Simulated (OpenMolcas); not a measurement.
**A workflow on CuF (fluorocopper)**

Aim: a series of 8 runs (HF/ANO-RCC-MB, CASSCF(2,2)/ANO-RCC-VDZP, CASPT2(2,2)/ANO-RCC-VDZP, SC-NEVPT2(2,2)/ANO-RCC-VDZP, MC-PDFT[tPBE](2,2)/ANO-RCC-VDZP) of CuF (fluorocopper). 

Program for the calculation: OpenMolcas 26.06.

## 1. The structure to begin with

The species is CuF (2 atoms), meant as a singlet with charge 0. SMILES: `[F][Cu]`. The coordinates come from a PBE0-D4/def2-TZVP relaxation.

Bond lengths: F1–Cu2 1.765 Å.

## 2. The energy at HF/ANO-RCC-MB (DKH2) (run 1)

File input.xyz:

```xyz
2

F      0.751010    -0.268940     0.377080
Cu    -0.751010     0.268940    -0.377080
```

File step1.inp:

```
&gateway
coord
input.xyz
basis
ANO-RCC-MB
group
NoSym
&seward
&scf
prorbitals
0
&localisation
occupied
freeze
pipek-mezey
&localisation
fileorb
$Project.LocOrb
virtual
pipek-mezey
```

On the command line:

```console
$ export MOLCAS_MEM=1860
$ pymolcas step1.inp > step1.log
```

Log:

```text
--- Start Module: gateway ---
[...]
--- Stop Module: gateway /rc=_RC_ALL_IS_WELL_ ---
[...]
      Basis functions           23
[...]
       Convergence after  11 Iterations
[...]
::    Total SCF energy                              -1752.6414125369
[...]
      Total spin, S                                     0.0000000000
[...]
      Total electronic charge=   38.000000
      Total            charge=   -0.000000
[...]
      Dipole Moment (debye):
      Origin of the operator (angstrom)=   -0.4027    0.1442   -0.2022
                   X= -5.0201E+00               Y=  1.7977E+00               Z= -2.5206E+00           Total=  5.8980E+00
      Quadrupole Moment (debye*angstrom):
[...]
--- Start Module: localisation ---
[...]
--- Stop Module: localisation /rc=_RC_ALL_IS_WELL_ ---
--- Start Module: localisation ---
[...]
--- Stop Module: localisation /rc=_RC_ALL_IS_WELL_ ---
[...]
```

Wall time 2.6 s (1 thread of Arm Neoverse V1, shared host); peak memory 0.38 GiB.

## 3. A single-point energy at CASSCF(2,2)/ANO-RCC-VDZP (DKH2) (run 2)

input.xyz is that of step 2.

File step2.input:

```
* CuF CASSCF

&GATEWAY
 Coord=input.xyz
 Basis=ANO-RCC-MB
 Group=NoSym

&SEWARD

&RASSCF
 FileOrb=$CurrDir/step1.LocOrb
 Alter=1
 1 20 23
 Spin=1
 Nactel=2 0 0
 Inactive=18
 Ras2=2
 OrbListing=Nothing
>>> COPY $Project.RunFile RUNFIL1
>>> COPY $Project.RasOrb INPORB

&GATEWAY
 Coord=input.xyz
 Basis=ANO-RCC-VDZP
 Group=NoSym

&SEWARD
>>> COPY $Project.RunFile RUNFIL2

&EXPBAS

&RASSCF
 FileOrb=$Project.ExpOrb
 Spin=1
 Nactel=2 0 0
 Inactive=18
 Ras2=2
 OrbListing=Nothing
 OrbAppear=Compact
```

On the command line:

```console
$ export MOLCAS_MEM=1860
$ pymolcas step2.input > step2.log
```

Log:

```text
--- Start Module: gateway ---
[...]
--- Stop Module: gateway /rc=_RC_ALL_IS_WELL_ ---
[...]
      Basis functions           23
[...]
      Number of active orbitals                  2
[...]
      Spin quantum number                      0.0
[...]
      Active orbitals                            2
[...]
      Number of CSFs                             3
[...]
      Number of root(s) required                 1
[...]
      Convergence after 16 iterations
[...]
      printout of CI-coefficients larger than  0.05 for root  1
      energy=   -1752.652907
      conf/sym  11     Coeff  Weight
             1  20   0.99413 0.98830
             3  02  -0.10817 0.01170
      Natural orbitals and occupation numbers for root  1
      sym 1:   1.976597   0.023403
      ************************************************************************************************************************
      *                                                    Final results                                                     *
[...]
::    RASSCF root number  1 Total energy:  -1752.65290660
[...]
      Basis functions           48
[...]
--- Start Module: expbas ---
[...]
--- Stop Module: expbas /rc=_RC_ALL_IS_WELL_ ---
--- Start Module: rasscf ---
[...]
      Convergence after 22 iterations
[...]
      Natural orbitals and occupation numbers for root  1
      sym 1:   1.981235   0.018765
      ************************************************************************************************************************
      *                                                    Final results                                                     *
[...]
::    RASSCF root number  1 Total energy:  -1752.71744837
[...]
      Total electronic charge=   38.000000
      Total            charge=   -0.000000
[...]
      Dipole Moment (debye):
      Origin of the operator (angstrom)=   -0.4027    0.1442   -0.2022
                   X= -5.4583E+00               Y=  1.9546E+00               Z= -2.7406E+00           Total=  6.4128E+00
      Quadrupole Moment (debye*angstrom):
[...]
--- Stop Module: rasscf /rc=_RC_ALL_IS_WELL_ ---
[...]
```

It took 7.5 s on 1 thread of Arm Neoverse V1, shared host; peak memory 0.42 GiB.

Runs 3 to 4 aren't shown in full; the table further down has their settings and results.

## 4. The energy along one coordinate at SC-NEVPT2(2,2)/ANO-RCC-VDZP (DKH2, pt2 variant SC-NEVPT2) (run 5)

File step5.input:

```
>>> COPY $CurrDir/step2.RasOrb $Project.RasOrb
>>> ForEach K in (1, 2, 3, 4, 5, 6, 7, 8, 9, 10, 11, 12, 13, 14, 15, 16, 17)
&gateway
coord=$CurrDir/point$K.xyz
basis=ANO-RCC-VDZP
group=NoSym
&seward
&rasscf
fileorb=$Project.RasOrb
spin=1
nactel=2 0 0
inactive=18
ras2=2
orblisting=Nothing
orbappear=Compact
&caspt2
sc-nevpt2
frozen=6
>>> EndDo
```

On the command line:

```console
$ export MOLCAS_MEM=1860
$ pymolcas step5.input > step5.log
```

Log, cut to the lines that bear on the results:

```text
[...]
      Basis functions           48
[...]
      Number of active orbitals                  2
[...]
      Spin quantum number                      0.0
[...]
      Active orbitals                            2
[...]
      Number of CSFs                             3
[...]
      Number of root(s) required                 1
[...]
      Convergence after 20 iterations
[...]
      Natural orbitals and occupation numbers for root  1
      sym 1:   1.987662   0.012338
      ************************************************************************************************************************
      *                                                    Final results                                                     *
[...]
::    RASSCF root number  1 Total energy:  -1752.59976106
[...]
      E2 (Variational):          -0.8799750584
[...]
::    SC-NEVPT2 Root  1     Total energy:  -1753.47955998
[...]
      Convergence after 17 iterations
[...]
      Natural orbitals and occupation numbers for root  1
      sym 1:   1.987094   0.012906
      ************************************************************************************************************************
      *                                                    Final results                                                     *
[...]
      Convergence after 53 iterations
[...]
      Natural orbitals and occupation numbers for root  1
      sym 1:   1.814610   0.185390
      ************************************************************************************************************************
      *                                                    Final results                                                     *
[...]
      Convergence after 18 iterations
[...]
      Natural orbitals and occupation numbers for root  1
      sym 1:   1.372356   0.627644
      ************************************************************************************************************************
      *                                                    Final results                                                     *
[...]
      Convergence after 13 iterations
[...]
::    RASSCF root number  1 Total energy:  -1752.61593945
[...]
::    SC-NEVPT2 Root  1     Total energy:  -1753.42567003
[...]
      Convergence after 11 iterations
[...]
::    RASSCF root number  1 Total energy:  -1752.61529318
[...]
      E2 (Variational):          -0.8086692338
[...]
::    SC-NEVPT2 Root  1     Total energy:  -1753.42396241
[...]
```

Wall time 75 s (1 thread of Arm Neoverse V1, shared host); peak memory 0.42 GiB.

The scan, from its lowest point:

```tsv
Cu2–F1 (Å)	energy (kJ/mol)
1.412	273.6
1.482	158.2
1.553	83.0
1.624	37.3
1.694	12.3
1.765	1.2
1.835	0.0
1.906	5.7
1.976	16.1
2.065	33.7
2.171	58.6
2.294	89.9
2.559	157.9
3.000	281.7
3.529	392.1
4.235	415.1
5.294	419.6
```

Runs 6 to 7 aren't shown in full; the table further down has their settings and results.

## 5. A calculation of the kind “vibrational levels from the curve” at MC-PDFT[tPBE](2,2)/ANO-RCC-VDZP (DKH2, curve step 7, vibrations 3) (run 8)

File step8.inp:

```
>>> EXPORT MOLCAS_PRINT=2
&VIBROT
RoVibrational
Atoms
0 F 0 Cu
Potential
2.66829 -1754.31189026
2.80057 -1754.34881172
2.93474 -1754.37133136
3.06892 -1754.38374731
3.20120 -1754.38937075
3.33537 -1754.39052348
3.46765 -1754.38864066
3.60182 -1754.38473165
3.73410 -1754.37955735
3.90228 -1754.37188781
4.10260 -1754.36202574
4.33503 -1754.35042630
4.83581 -1754.32769938
5.66918 -1754.30207504
6.66884 -1754.25755261
8.00299 -1754.24435819
10.00421 -1754.24197934
Plot=2.67 10.00 0.1
Grid
199
Range
2.668 10.004
Vibrations
3
Rotations
0 3
Orbital
0
```

On the command line:

```console
$ export MOLCAS_MEM=1860
$ pymolcas step8.inp > step8.log
```

Log:

```text
--- Start Module: vibrot ---

                                              &VIBROT

                       available to each process: 1.9 GB of memory, 1 thread

 Vibration-Rotation spectrum for the FCu  molecule.

 Rotational quantum number range   0  3
 Electronic angular momentum       0
 Vibrational quantum number range  0  2
 Mass of atom  19 F    34631.970383 au
 Mass of atom  63 Cu  114713.639130 au
 Reduced mass          26601.112452 au

 Statistics for numerical integration
 Number of steps           199
 Step length               0.006675
 Radial integration range  2.668000 10.004000 au
 logarithmic range         0.981329  2.302985

 Spectroscopic constants will be computed
 Matrix elements of operators will not be computed

 Potential read from input
       R(au)     E(au)
     2.668290-1754.311890
     2.800570-1754.348812
     2.934740-1754.371331
[... 13 lines of this table left out ...]
    10.004210-1754.241979
 A plot file of the potential will be generated
 Generating plot file:VIBPLT0

 Scaling parameter for potential:    1.000000

[... 68 lines left out ...]
     Spectroscopic constants for F Cu

     Range of J-values used in fit  0  3
     Range of v-values used in fit  0  2

     Re(a)                 1.7517
     De(ev)                4.1201
     D0(ev)                4.0846
     we(cm-1)        5.752932E+02
     wexe(cm-1)     -4.552934E+00
     weye(cm-1)      1.831402E-01
     Be(cm-1)        3.765121E-01
     Alphae(cm-1)    3.458168E-03
     Gammae(cm-1)    2.220526E-06
     Dele(cm-1)      6.520338E-07
     Betae(cm-1)    -4.789527E-09

     Max deviation in term values is  4.78E-07 cm(-1)

     Term values(observed and computed) in cm(-1)

 J-value         0                     1                     2                     3

 v-value
     0    286.53    286.53      287.28    287.28      288.78    288.78      291.03    291.03
     1    853.31    853.31      854.06    854.06      855.54    855.54      857.77    857.77
     2   1412.64   1412.64     1413.37   1413.37     1414.85   1414.85     1417.05   1417.05

     observed G-values in cm(-1)

     v      G(v)     deltaG(v+1/2)
     0     286.53
                        566.78
     1     853.31
                        559.32
     2    1412.64
--- Stop Module: vibrot /rc=_RC_ALL_IS_WELL_ ---

.##################.
.# Happy landing! #.
.##################.

    Timing: Wall=0.05 User=0.02 System=0.01
```

It took 0.26 s on 1 thread of Arm Neoverse V1, shared host.

## 6. All runs side by side

```tsv
run	level	localisation	active rule	energy (Eh)	wall time
1	HF/ANO-RCC-MB (DKH2)	Pipek-Mezey	–	-1752.641413	2.6 s
2	CASSCF(2,2)/ANO-RCC-VDZP (DKH2)	–	bond pair	-1752.717448	7.5 s
3	CASPT2(2,2)/ANO-RCC-VDZP (DKH2, ipea shift 0.25 Eh, pt2 variant SS)	–	bond pair	-1753.586124	77 s
4	CASPT2(2,2)/ANO-RCC-VDZP (DKH2, curve step 3, ipea shift 0.25 Eh, pt2 variant SS, vibrations 3)	–	bond pair	-1753.586125	0.24 s
5	SC-NEVPT2(2,2)/ANO-RCC-VDZP (DKH2, pt2 variant SC-NEVPT2)	–	bond pair	-1753.583770	75 s
6	SC-NEVPT2(2,2)/ANO-RCC-VDZP (DKH2, curve step 5, pt2 variant SC-NEVPT2, vibrations 3)	–	bond pair	-1753.583960	0.24 s
7	MC-PDFT[tPBE](2,2)/ANO-RCC-VDZP (DKH2)	–	bond pair	-1754.390523	79 s
8	MC-PDFT[tPBE](2,2)/ANO-RCC-VDZP (DKH2, curve step 7, vibrations 3)	–	bond pair	-1754.390580	0.26 s
```

## 7. What came out

```
                                            quantity           value
run 8, MC-PDFT[tPBE](2,2)/ANO-RCC-VDZP: total energy  -1754.39058 Eh
```

What this shows: In run 1 the basis is minimal, so the values are rough. All runs together took 4 min, the longest 79 s.
